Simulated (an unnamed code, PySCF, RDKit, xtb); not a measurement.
**CH4SSn: a search for the lowest isomer**

Given the formula CH4SSn and nothing else, which arrangement of the atoms is the most stable in the gas at 400 K, and what are its properties?

The funnel: GFN2-xTB relaxations, single points with a density functional, relaxations at BLYP-D3(BJ)/def2-SVP, harmonic vibrations, and a last energy at a higher level. All values are calculated.

6 further runs of the same task are left out: 6 set aside as unsound or not needed.

### 1 Possible bonding patterns

All bonding patterns within simple valence rules are listed by program: one Lewis structure each, at most two rings and one unusual centre or charged pair. O–O, O–halogen and N–halogen bonds and N–N–N chains are not drawn. That gives 22 candidates.

c006 [CH3][Sn]#[SH]; c085 C[S]#[SnH]; c135 S[CH]=[SnH2]; c154 S[CH2][SnH]; c268 C[SH]=[Sn]; c297 C=[S]=[SnH2]; c375 S=[CH][SnH3]; c444 [CH2]=[SnH][SH]; c481 [CH][SnH2][SH]; c496 [CH][SnH2][SH] (triplet); c513 S[CH2][SnH] (triplet); c518 [CH2]1[S][SnH2]1; c545 C#[SH]=[SnH2]; c678 [CH]#[SnH-][SH2+]; c729 [SH]#[C][SnH3]; c792 [CH3][SnH]=[S]; c799 [CH]1=[SH][SnH2]1; c839 C#[S][SnH3]; c904 C=[SH]#[SnH]; c938 C[SH]=[Sn] (triplet); c956 [CH2]=[Sn-][SH2+]; c973 [CH2]1[SH]=[SnH]1.

Candidates are built by distance geometry, with a force field where one applies, in up to four conformers (letters a to d). 6 starts with atoms placed at random are added, to find patterns that the rules miss.

### 2 Cheap relaxation of all starts

All 28 starts are relaxed the same way. One of them, c444a (enumerated, embedded by distance geometry and UFF), in full:

File start.xyz:

```xyz
7
c444a
C     -2.411682    -0.576131    -0.840651
S     -1.610765    -2.444885    -3.956755
Sn    -1.593446    -0.502058    -2.609227
H     -2.808530    -1.477632    -0.452056
H     -2.414225     0.369547    -0.198024
H     -0.900334     1.009041    -3.192120
H     -0.370568    -2.857692    -3.481318
```

Run with:

```sh
$ xtb start.xyz --gfn 2 --opt
```

Standard output, shortened:

```text
* xtb version 6.7.1
[...]
          :  # basis functions                  28          :
[...]
          :  # electrons                        18          :
[...]
          :  Hamiltonian                  GFN2-xTB          :
[...]
          :  net charge                          0          :
          :  unpaired electrons                  0          :
[...]
   *** convergence criteria satisfied after 16 iterations ***
[...]
   *** GEOMETRY OPTIMIZATION CONVERGED AFTER 37 ITERATIONS ***
[...]
   *** convergence criteria satisfied after 3 iterations ***
[...]
         ::                     SUMMARY                     ::
         :::::::::::::::::::::::::::::::::::::::::::::::::::::
         :: total energy              -9.465019362722 Eh    ::
         :: gradient norm              0.000911789016 Eh/a0 ::
         :: HOMO-LUMO gap              2.048842898110 eV    ::
         ::.................................................::
         :: SCC energy                -9.520167035893 Eh    ::
         :: -> isotropic ES            0.003083957265 Eh    ::
         :: -> anisotropic ES          0.000805640821 Eh    ::
         :: -> anisotropic XC          0.003899663306 Eh    ::
         :: -> dispersion             -0.004006058206 Eh    ::
         :: repulsion energy           0.055147673171 Eh    ::
         :: add. restraining           0.000000000000 Eh    ::
         :: total charge              -0.000000000000 e     ::
         :::::::::::::::::::::::::::::::::::::::::::::::::::::
[...]
         9        2.0000           -0.3815494             -10.3825 (HOMO)
        10                         -0.3062558              -8.3336 (LUMO)
[...]
     #   Z          covCN         q      C6AA      α(0)
     1   6          2.737    -0.174    32.498     9.334
     2  16          1.803    -0.335   155.677    21.001
     3  50          2.680     0.261   386.116    38.897
     4   1          0.928     0.067     2.119     2.276
     5   1          0.927     0.057     2.238     2.339
     6   1          0.903    -0.042     3.908     3.093
     7   1          0.923     0.167     1.285     1.773
[...]
     #   Z sym  total        # sym  WBO       # sym  WBO       # sym  WBO
 ---------------------------------------------------------------------------
     1   6      3.474 --     3      1.160     5      0.956     4      0.935
                             2      0.212     6      0.211
     2  16      2.134 --     7      0.941     3      0.901     1      0.212
     3  50      2.889 --     1      1.160     2      0.901     6      0.709
     4   1      0.996 --     1      0.935
     5   1      0.997 --     1      0.956
     6   1      0.998 --     3      0.709     1      0.211
     7   1      0.972 --     2      0.941
 ---------------------------------------------------------------------------
[...]
molecular dipole:
                 x           y           z       tot (Debye)
 q only:       -0.080       0.177       0.850
   full:        0.442       0.261       1.158       3.221
molecular quadrupole (traceless):
[...]
          | TOTAL ENERGY               -9.465019362722 Eh   |
          | GRADIENT NORM               0.000911789016 Eh/α |
          | HOMO-LUMO GAP               2.048842898110 eV   |
           -------------------------------------------------
[...]
```

### 3 What the search left

28 of the 28 relaxations converged; 7 ended on a minimum already found. 21 distinct structures remain:

```tsv
label	start	SMILES after	spin	energy (kcal/mol)	note
c720	random and drawn	[CH3][S][SnH] ‡	singlet	0.0	
c006a	drawn and random	[CH3][Sn][SH] ‡	singlet	1.2	
c154a	drawn and random	[CH2]1[SH][SnH]1 ‡	singlet	29.5	bonds changed
c904a	drawn	[CH2]1[SH][SnH]1 ‡	singlet	30.6	bonds changed
c792a	drawn	[CH3][SnH]=[S]	singlet	33.2	
c297a	drawn	[CH2][S][SnH2] ‡	singlet	43.7	
c518a	drawn	[CH2]1[S][SnH2]1	singlet	48.1	
c956a	drawn	[CH2][Sn][SH2] ‡	singlet	62.6	
c444a	drawn	[CH2]=[SnH][SH]	singlet	65.2	
c268a	drawn and random	[CH3][SH][Sn] ‡	singlet	65.2	
c136	random	[CH2][Sn].[SH2] ‡	singlet	69.5	fell apart
c545a	drawn	[SH][CH][SnH2] ‡	singlet	71.0	bonds changed
c938a	drawn	[CH3][SH][Sn] ‡	triplet	72.1	
c375a	drawn	S=[CH][SnH3]	singlet	79.9	
c481a	drawn	[CH]1=[SH][SnH2]1	singlet	84.1	bonds changed
c513a	drawn	S[CH2][SnH]	triplet	88.5	
c363	random	[SH2][CH][SnH] ‡	singlet	90.9	
c839a	drawn	C#[S][SnH3]	singlet	102.4	
c729a	drawn	[SH]#[C][SnH3]	singlet	120.1	
c678a	drawn	S.[CH]#[SnH]	singlet	122.4	fell apart
c496a	drawn	[CH][SnH2][SH]	triplet	147.0
```

‡ marks the bonded skeleton alone, with all bonds drawn single: no Lewis structure was assigned that passes a check against the bond lengths.

GFN2-xTB has no spin polarisation, so it can't rank spin states and is rough for open shells.

### 4 Second filter: single points

A choice of the minima (the low ones first, few conformers of a pattern, up to a cap) and the lowest that fell apart get a single point at r2SCAN-D4/def2-SVP on the tight-binding geometry, and one at HF/STO-3G for comparison. The lowest singlets are also tried as triplets at the same geometry (label ending in t). The first, c720:

File input.yaml:

```yaml
crystal:
  periodic: [false, false, false]
  atoms:
    - {symbol: C, position_ang: [0.206486, 0.333522, 1.632754]}
    - {symbol: S, position_ang: [0.231031, 1.176571, 0.007352]}
    - {symbol: Sn, position_ang: [-1.597617, 0.420318, -1.383742]}
    - {symbol: H, position_ang: [1.236434, 0.108470, 1.884836]}
    - {symbol: H, position_ang: [-2.209479, -0.781924, -0.131181]}
    - {symbol: H, position_ang: [-0.215044, 1.019494, 2.358282]}
    - {symbol: H, position_ang: [-0.382960, -0.573521, 1.573999]}
basis:
  gaussian:
    orbitals: def2-SVP
hamiltonian:
  xc: r2scan
  dispersion: d4
scf:
  lower_state_search: "off"
```

Run with:

```sh
$ dft run input.yaml --threads 1 --pin off --max-ram 2610MiB --events-out events.jsonl --progress --plain --runs-dir runs
```

Standard output, shortened:

```text
Warning: RAYON_NUM_THREADS=1 ignored (pool sized by the plan → 1); use --threads N
Functional definition: r2SCAN
  name "r2SCAN"
[...]
886 factors; their error is unknown
[...]
mean field -17765.80082342 eV, -652.8811381683 hartree, gradient 6.3e-6 eV, S^2 0.000000; 0 other end points of the search recorded, 0 dependent functions left out
reference -17765.80083275 eV, -652.8811385112 hartree; 24, 24 occupied and 54, 54 virtual orbitals, 886 factors
Total energy: -17765.83713555 eV, -652.8824726144 hartree
Checks for a lower state left out: stability, starts, cluster_reference, orbital_swaps, neighbouring_geometries, increment
```

Run time: 2 s. Hardware: 1 thread of Arm Neoverse V1, shared host.

Relative energies in kcal/mol, each column from its lowest structure that stays in one piece:

```tsv
label	SMILES	spin	GFN2-xTB	HF/STO-3G	r2SCAN-D4/def2-SVP
c006a	[CH3][Sn][SH] ‡	singlet	1.2	0.0	0.0
c720	[CH3][S][SnH] ‡	singlet	0.0	13.2	9.4
c792a	[CH3][SnH]=[S]	singlet	33.2	19.6	22.1
c154a	[CH2]1[SH][SnH]1 ‡	singlet	29.5	36.4	34.6
c904a	[CH2]1[SH][SnH]1 ‡	singlet	30.6	34.6	34.8
c006at	[CH3][Sn][SH] ‡	triplet	–	–	48.7
c720t	[CH3][S][SnH] ‡	triplet	–	–	59.6
c136	[CH2][Sn].[SH2] ‡	singlet	69.5	103.6	64.1
c792at	[CH3][SnH]=[S]	triplet	–	–	76.0
```

‡ marks the bonded skeleton alone, with all bonds drawn single: no Lewis structure was assigned that passes a check against the bond lengths.

### 5 Third filter: density-functional geometries

3 candidates are relaxed at BLYP-D3(BJ)/def2-SVP (chosen among the lowest in one piece). The first, c006a:

File input.yaml:

```yaml
basis:
  gaussian:
    orbitals: def2-SVP
crystal:
  periodic: [false, false, false]
  atoms:
    - symbol: C
      position_ang: [-1.988023, -0.073203, -1.638929]
    - symbol: S
      position_ang: [-1.190954, -2.970124, -3.386190]
    - symbol: Sn
      position_ang: [-2.881960, -1.205472, -3.389463]
    - symbol: H
      position_ang: [-1.926791, -0.702535, -0.748041]
    - symbol: H
      position_ang: [-2.571764, 0.808858, -1.373476]
    - symbol: H
      position_ang: [-0.974306, 0.264471, -1.865543]
    - symbol: H
      position_ang: [-0.456527, -2.547351, -2.372978]
hamiltonian:
  xc: {name: BLYP}
  dispersion: d3bj
scf:
  lower_state_search: "off"
relax:
  f_tol: 0.003
```

Run with:

```sh
$ dft run input.yaml --threads 1 --pin off --max-ram 2610MiB --events-out events.jsonl --progress --plain --runs-dir runs
```

Standard output, shortened:

```text
Warning: RAYON_NUM_THREADS=1 ignored (pool sized by the plan → 1); use --threads N
[...]
Functional definition: BLYP
  name "BLYP"
[...]
886 factors; their error is unknown
[...]
mean field -17763.24022794 eV, -652.7870380201 hartree, gradient 7.9e-7 eV, S^2 0.000000; 0 other end points of the search recorded, 0 dependent functions left out
[...]
reference -17763.24050555 eV, -652.7870482223 hartree; 24, 24 occupied and 54, 54 virtual orbitals, 886 factors
relax step   1: F+E_penalty+E_count = -17763.61446265 eV  Δ(F+E_penalty+E_count) = +0.000e0 eV  max|allowed force component| = 9.364e-1 eV/Å  Δτ_max = 0.0000 Å  (18 SCF iters, accepted)
[...]
relax step   7: F+E_penalty+E_count = -17763.68278561 eV  Δ(F+E_penalty+E_count) = +1.146e-4 eV  max|allowed force component| = 1.638e-2 eV/Å  Δτ_max = 0.0178 Å  (20 SCF iters, rejected (line search))
[...]
relax step   8: F+E_penalty+E_count = -17763.68302834 eV  Δ(F+E_penalty+E_count) = -1.282e-4 eV  max|allowed force component| = 1.800e-3 eV/Å  Δτ_max = 0.0085 Å  (21 SCF iters, accepted)
Total energy: -17763.68330513 eV, -652.8033208064 hartree
Atom 0 at    -1.987983    -0.076700    -1.638746 Å, force     0.000799     0.001674     0.001262 eV/Å
Atom 1 at    -1.173865    -2.981680    -3.386578 Å, force    -0.000485     0.000196    -0.000437 eV/Å
Atom 2 at    -2.912560    -1.177233    -3.379495 Å, force    -0.001156    -0.001441    -0.001800 eV/Å
Atom 3 at    -1.942291    -0.750327    -0.758188 Å, force     0.000019     0.000313     0.000704 eV/Å
Atom 4 at    -2.570432     0.827608    -1.372895 Å, force    -0.000234    -0.000007    -0.000364 eV/Å
Atom 5 at    -0.952483     0.223695    -1.901238 Å, force     0.000123     0.000280     0.000796 eV/Å
Atom 6 at    -0.450711    -2.490720    -2.337480 Å, force     0.000935    -0.001016    -0.000161 eV/Å
Dipole moment:    -0.110209     0.291254     0.150178 e Å
Checks for a lower state left out: stability, starts, cluster_reference, orbital_swaps, neighbouring_geometries, increment
```

It took 13 s on 1 thread of Arm Neoverse V1, shared host.

Energy change by step (eV): 0.0000, -0.0475, -0.0326, -0.0528, -0.0632, -0.0684, -0.0683, -0.0686.

After the run. Bond lengths: C1–Sn3 2.257 Å, S2–Sn3 2.506 Å, C1–H4 1.110 Å, C1–H5 1.108 Å, C1–H6 1.110 Å, S2–H7 1.366 Å. Angles: C1–Sn3–S2 94.0°, Sn3–C1–H4 109.4°, Sn3–C1–H5 111.6°, Sn3–C1–H6 109.4°, Sn3–S2–H7 96.1°, H4–C1–H5 109.1°, H4–C1–H6 108.3°, H5–C1–H6 109.0°.

### 6 Ranking at BLYP-D3(BJ)/def2-SVP

```tsv
label	spin	r2SCAN-D4/def2-SVP (kcal/mol)	BLYP-D3(BJ)/def2-SVP, relaxed (kcal/mol)	time
c006a	singlet	0.0	0.0	13 s
c720	singlet	9.4	8.7	26 s
c792a	singlet	22.1	25.2	17 s
```

c006a: Bond lengths: C1–Sn3 2.257 Å, S2–Sn3 2.506 Å, C1–H4 1.110 Å, C1–H5 1.108 Å, C1–H6 1.110 Å, S2–H7 1.366 Å. Angles: C1–Sn3–S2 94.0°, Sn3–C1–H4 109.4°, Sn3–C1–H5 111.6°, Sn3–C1–H6 109.4°, Sn3–S2–H7 96.1°, H4–C1–H5 109.1°, H4–C1–H6 108.3°, H5–C1–H6 109.0°.

c720: Bond lengths: C1–S2 1.856 Å, S2–Sn3 2.478 Å, C1–H4 1.107 Å, Sn3–H5 1.819 Å, C1–H6 1.107 Å, C1–H7 1.104 Å. Angles: C1–S2–Sn3 108.6°, S2–C1–H4 108.6°, S2–C1–H6 108.6°, S2–C1–H7 110.9°, S2–Sn3–H5 92.1°, H4–C1–H6 109.0°, H4–C1–H7 109.9°, H6–C1–H7 109.9°.

c792a: Bond lengths: C1–Sn3 2.198 Å, S2–Sn3 2.267 Å, C1–H4 1.107 Å, C1–H5 1.104 Å, C1–H6 1.107 Å, Sn3–H7 1.754 Å. Angles: C1–Sn3–S2 125.4°, C1–Sn3–H7 110.5°, S2–Sn3–H7 124.1°, Sn3–C1–H4 108.8°, Sn3–C1–H5 108.6°, Sn3–C1–H6 108.8°, H4–C1–H5 110.6°, H4–C1–H6 109.5°, H5–C1–H6 110.6°.

### 7 Are they minima? Harmonic frequencies

The lowest few in one piece go on as finalists. Harmonic vibrations at BLYP-D3(BJ)/def2-SVP test each finalist and give the zero-point energy and the thermal terms. The first, c006a:

File input.yaml:

```yaml
crystal:
  periodic: [false, false, false]
  atoms:
    - symbol: C
      position_ang: [-1.987983, -0.076700, -1.638746]
    - symbol: S
      position_ang: [-1.173865, -2.981680, -3.386578]
    - symbol: Sn
      position_ang: [-2.912560, -1.177233, -3.379495]
    - symbol: H
      position_ang: [-1.942291, -0.750327, -0.758188]
    - symbol: H
      position_ang: [-2.570432, 0.827608, -1.372895]
    - symbol: H
      position_ang: [-0.952483, 0.223695, -1.901238]
    - symbol: H
      position_ang: [-0.450711, -2.490720, -2.337480]
basis:
  gaussian: {orbitals: def2-SVP}
hamiltonian: {xc: {name: BLYP}, dispersion: d3bj}
scf: {lower_state_search: off}
phonons: {}
```

Run with:

```sh
$ dft run input.yaml --threads 1 --pin off --max-ram 2610MiB --events-out events.jsonl --progress --plain --runs-dir runs
```

Standard output, shortened:

```text
Warning: RAYON_NUM_THREADS=1 ignored (pool sized by the plan → 1); use --threads N
[... 2 set-up lines as earlier in the session ...]
[...]
886 factors; their error is unknown
[...]
mean field -17763.30764962 eV, -652.7895157210 hartree, gradient 1.2e-6 eV, S^2 0.000000; 0 other end points of the search recorded, 0 dependent functions left out
[...]
reference -17763.30792604 eV, -652.7895258795 hartree; 24, 24 occupied and 54, 54 virtual orbitals, 886 factors
[...]
886 factors; their error is unknown
mean field -17763.30750162 eV, -652.7895102824 hartree, gradient 1.6e-6 eV, S^2 0.000000; 0 other end points of the search recorded, 0 dependent functions left out
[...]
reference -17763.30777806 eV, -652.7895204412 hartree; 24, 24 occupied and 54, 54 virtual orbitals, 886 factors
[...]
886 factors; their error is unknown
[...]
Total energy: -17763.68331351 eV, -652.8033211143 hartree
Atom 0 at    -1.987983    -0.076700    -1.638746 Å, force     0.000767     0.001421     0.000995 eV/Å
Atom 1 at    -1.173865    -2.981680    -3.386578 Å, force    -0.000458     0.000298    -0.000325 eV/Å
Atom 2 at    -2.912560    -1.177233    -3.379495 Å, force    -0.001262    -0.001281    -0.001757 eV/Å
Atom 3 at    -1.942291    -0.750327    -0.758188 Å, force     0.000018     0.000347     0.000806 eV/Å
Atom 4 at    -2.570432     0.827608    -1.372895 Å, force    -0.000245    -0.000010    -0.000372 eV/Å
Atom 5 at    -0.952483     0.223695    -1.901238 Å, force     0.000163     0.000358     0.000843 eV/Å
Atom 6 at    -0.450711    -2.490720    -2.337480 Å, force     0.001018    -0.001133    -0.000190 eV/Å
Dipole moment:    -0.110208     0.291261     0.150185 e Å
Vibrations: 83.41 148.02 309.84 328.60 434.80 579.60 580.29 672.03 1128.04 1386.11 1390.83 2569.00 2945.10 3039.19 3052.00 cm⁻¹, zero-point energy 1.155958 eV
Checks for a lower state left out: stability, starts, cluster_reference, orbital_swaps, neighbouring_geometries, increment
```

Wall time 53 s (1 thread of Arm Neoverse V1, shared host).

### 8 Thermal terms of the finalists

At 400 K and 1 atm, ideal gas, rigid rotor and harmonic oscillator:

```tsv
label	SMILES	spin	point group	lowest mode (cm⁻¹)	zero-point (kcal/mol)	G − E (kcal/mol)
c006a	[CH3][Sn][SH] ‡	singlet	Cs	83	26.7	-1.1
c720	[CH3][S][SnH] ‡	singlet	Cs	62	26.7	-0.8
c792a	[CH3][SnH]=[S]	singlet	Cs	62	26.0	-1.7
```

‡ marks the bonded skeleton alone, with all bonds drawn single: no Lewis structure was assigned that passes a check against the bond lengths.

### 9 Energies at the top level

Single points at CCSD(T)/def2-TZVP on the refined geometries decide the order.

c006a, CCSD(T)/def2-TZVP:

Edit input.yaml of step 7 so:

```diff
@@ -18,5 +18,6 @@
 basis:
-  gaussian: {orbitals: def2-SVP}
-hamiltonian: {xc: {name: BLYP}, dispersion: d3bj}
-scf: {lower_state_search: off}
-phonons: {}
+  gaussian:
+    orbitals: def2-TZVP
+correlation:
+  method: ccsd_t
+  frozen_orbitals: {S: 5, H: 0, C: 1, Sn: 4}
```

Run with:

```sh
$ dft run input.yaml --threads 1 --pin off --max-ram 2610MiB --events-out events.jsonl --progress --plain --runs-dir runs
```

Standard output, shortened:

```text
Warning: RAYON_NUM_THREADS=1 ignored (pool sized by the plan → 1); use --threads N
Functional definition: HF
  name "HF"
[...]
1096 factors; integrals over basis functions are off by at most 1.0e-3 eV
[...]
mean field -17718.16446664 eV, -651.1305343458 hartree, gradient 1.7e-6 eV, S^2 0.000000; 0 other end points of the search recorded, 0 dependent functions left out
10 core orbitals not correlated: weight in the atoms' cores, before any rotation towards them, 1.000 or more for the frozen orbitals, at most 0.000 for the correlated occupied ones
reference -17718.16446664 eV, -651.1305343458 hartree; 14, 14 occupied and 118, 118 virtual orbitals, 1096 factors
second order -17.80652170 eV of doubles, -0.00000000 eV of singles
cycle   1  -17.99895150 eV  change   -1.9e-1 eV  update   1.1e-1
[...]
cycle  11  -18.55352330 eV  change   -2.0e-5 eV  update   1.1e-5
perturbative correction -0.71890868 eV, -0.0264194066 hartree
Total energy: -17737.43689861 eV, -651.8387831575 hartree
```

Wall time 46 s (1 thread of Arm Neoverse V1, shared host); peak memory 0.94 GiB.

### 10 c720 at CCSD(T)/def2-TZVP

File input.yaml:

```yaml
crystal:
  periodic: [false, false, false]
  atoms:
    - {symbol: C, position_ang: [0.178523, 0.365206, 1.636882]}
    - {symbol: S, position_ang: [0.155440, 1.314411, 0.042009]}
    - {symbol: Sn, position_ang: [-1.595142, 0.354457, -1.425907]}
    - {symbol: H, position_ang: [1.185397, -0.074973, 1.770625]}
    - {symbol: H, position_ang: [-2.051740, -0.889992, -0.180120]}
    - {symbol: H, position_ang: [-0.020418, 1.068164, 2.468572]}
    - {symbol: H, position_ang: [-0.583209, -0.434344, 1.630239]}
basis:
  gaussian: {orbitals: def2-TZVP}
correlation: {method: ccsd_t, frozen_orbitals: {S: 5, H: 0, C: 1, Sn: 4}}
```

Run with:

```sh
$ dft run input.yaml --threads 1 --pin off --max-ram 2610MiB --events-out events.jsonl --progress --plain --runs-dir runs
```

Standard output, shortened:

```text
Warning: RAYON_NUM_THREADS=1 ignored (pool sized by the plan → 1); use --threads N
[... 2 set-up lines as earlier in the session ...]
[...]
1101 factors; integrals over basis functions are off by at most 1.1e-3 eV
[...]
mean field -17717.73420700 eV, -651.1147225958 hartree, gradient 9.3e-6 eV, S^2 0.000000; 0 other end points of the search recorded, 0 dependent functions left out
10 core orbitals not correlated: weight in the atoms' cores, before any rotation towards them, 1.000 or more for the frozen orbitals, at most 0.000 for the correlated occupied ones
reference -17717.73420700 eV, -651.1147225958 hartree; 14, 14 occupied and 118, 118 virtual orbitals, 1101 factors
second order -17.70220212 eV of doubles, -0.00000000 eV of singles
cycle   1  -17.89284453 eV  change   -1.9e-1 eV  update   1.1e-1
[...]
cycle  11  -18.48155030 eV  change   -1.8e-5 eV  update   1.6e-5
perturbative correction -0.73364233 eV, -0.0269608583 hartree
Total energy: -17736.94939963 eV, -651.8208679002 hartree
```

Wall time 46 s (1 thread of Arm Neoverse V1, shared host); peak memory 0.94 GiB.

### 11 Putting it together

Energies in kcal/mol from c006a; G adds the thermal terms to the CCSD(T)/def2-TZVP energy. The columns left of the relaxed level are at the tight-binding geometries.

```tsv
label	SMILES	spin	GFN2-xTB	HF/STO-3G	r2SCAN-D4/def2-SVP	BLYP-D3(BJ)/def2-SVP	HF/def2-TZVP	MP2/def2-TZVP	CCSD(T)/def2-TZVP	G	share at equilibrium	T1
c006a	[CH3][Sn][SH] ‡	singlet	0.0	0.0	0.0	0.0	0.0	0.0	0.0	0.0	100.0 %	0.016
c720	[CH3][S][SnH] ‡	singlet	-1.2	13.2	9.4	8.7	9.9	12.3	11.2	11.5	< 0.1 %	0.017
c792a	[CH3][SnH]=[S]	singlet	32.0	19.6	22.1	25.2	21.7	20.3	19.0	18.4	< 0.1 %	0.020
```

‡ marks the bonded skeleton alone, with all bonds drawn single: no Lewis structure was assigned that passes a check against the bond lengths.

Lowest found: c006a, `[CH3][Sn][SH]` ‡, a singlet of point group Cs. Bond lengths: C1–Sn3 2.257 Å, S2–Sn3 2.506 Å, C1–H4 1.110 Å, C1–H5 1.108 Å, C1–H6 1.110 Å, S2–H7 1.366 Å. Angles: C1–Sn3–S2 94.0°, Sn3–C1–H4 109.4°, Sn3–C1–H5 111.6°, Sn3–C1–H6 109.4°, Sn3–S2–H7 96.1°, H4–C1–H5 109.1°, H4–C1–H6 108.3°, H5–C1–H6 109.0°.

```xyz
7

C    -1.9880   -0.0767   -1.6387
S    -1.1739   -2.9817   -3.3866
Sn   -2.9126   -1.1772   -3.3795
H    -1.9423   -0.7503   -0.7582
H    -2.5704    0.8276   -1.3729
H    -0.9525    0.2237   -1.9012
H    -0.4507   -2.4907   -2.3375
```

‡ marks the bonded skeleton alone, with all bonds drawn single: no Lewis structure was assigned that passes a check against the bond lengths.

(Continued in part 2 of 2.)
